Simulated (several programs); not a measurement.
**SiOS (Janus 1T monolayer) from semi-empirical methods to plane-wave DFT**

SiOS as a Janus 1T monolayer, relaxed with r2SCAN in the unnamed code, was computed with several methods. In-plane lattice: a = 2.990 Å, b = 2.990 Å, γ = 120.0°; thickness between the outer nuclei 2.22 Å. Si has 3 O at 1.93 Å and 3 S at 2.20 Å; O has 3 Si at 1.93 Å; S has 3 Si at 2.20 Å. No spin polarisation and no zero-point or thermal motion; the cell was built from a prototype and may be hypothetical.

```yaml
crystal:
  lattice:
    - [2.99029, 0.00000, 0.00000]
    - [-1.49515, 2.58967, 0.00000]
    - [0.00000, 0.00000, 28.40598]
  atoms:
    - { symbol: Si, position: [0.00000, 0.00000, 0.32273] }
    - { symbol: O, position: [0.33333, 0.66667, 0.35292] }
    - { symbol: S, position: [0.66667, 0.33333, 0.27485] }
```
The sheet repeats along a and b alone.

Gaps and times are for a single point on this cell. Times are rough, from shared hosts (Arm Neoverse V1; Intel Xeon Platinum 8488C), and each method has its own mesh and cell size. PM6 (MOPAC), PM7 (MOPAC), GFN1-xTB (tblite), GFN2-xTB (tblite) treat a cluster of cells at its zone centre, which samples few k points: where these miss a band edge, the gap comes out too large for that reason alone. Gaps from k meshes are read at a limited set of points (mesh, symmetry points, PBE's band edges), so each method's own least gap may be somewhat smaller. xTB and the PM methods were fitted mostly to molecules, and can miss a solid's gap by electronvolts. Minimal bases can be far off for gaps. Times of the plane-wave rungs are withheld (a dash), since they come from other jobs, hosts and meshes; the meshes of hybrids and Hartree-Fock don't converge their gaps to the digits shown. GLLB-SC's gap includes the derivative discontinuity. d marks a direct gap, i an indirect one (no mark: not told apart).

```json
{"method": "GFN1-xTB (tblite)", "kind": "tight binding", "gap (eV)": "2.78", "atoms computed": "cluster", "processor time": "–"}
{"method": "GFN2-xTB (tblite)", "kind": "tight binding", "gap (eV)": "2.64", "atoms computed": "cluster", "processor time": "–"}
{"method": "light PBE (260 eV, its own mesh)", "kind": "light plane-wave", "gap (eV)": "1.27 d", "atoms computed": "3", "processor time": "2.7 s"}
{"method": "PBE/single zeta (GPAW)", "kind": "small basis", "gap (eV)": "1.82 d", "atoms computed": "3", "processor time": "–"}
{"method": "PM6 (MOPAC)", "kind": "semi-empirical", "gap (eV)": "5.57", "atoms computed": "cluster", "processor time": "–"}
{"method": "PM7 (MOPAC)", "kind": "semi-empirical", "gap (eV)": "4.88", "atoms computed": "cluster", "processor time": "–"}
{"method": "LDA", "kind": "semilocal", "gap (eV)": "1.25 d", "atoms computed": "3", "processor time": "–"}
{"method": "PBE", "kind": "semilocal", "gap (eV)": "1.35 d", "atoms computed": "3", "processor time": "–"}
{"method": "r2SCAN", "kind": "semilocal", "gap (eV)": "1.85 d", "atoms computed": "3", "processor time": "–"}
{"method": "GLLB-SC (GPAW)", "kind": "model potential", "gap (eV)": "2.71", "atoms computed": "3", "processor time": "–"}
{"method": "HSE06", "kind": "hybrid", "gap (eV)": "2.39 d", "atoms computed": "3", "processor time": "–"}
{"method": "PBE0", "kind": "hybrid", "gap (eV)": "3.13 d", "atoms computed": "3", "processor time": "–"}
{"method": "r2SCANh", "kind": "hybrid", "gap (eV)": "2.48 d", "atoms computed": "3", "processor time": "–"}
{"method": "r2SCAN0", "kind": "hybrid", "gap (eV)": "3.44 d", "atoms computed": "3", "processor time": "–"}
```

Against HSE06 (2.39 eV) the nearest gap at the points sampled is that of r2SCANh (+0.09 eV) and the farthest that of PM6 (MOPAC) (+3.17 eV). HSE06 is only a yardstick of convenience, and nearness to it can be luck.
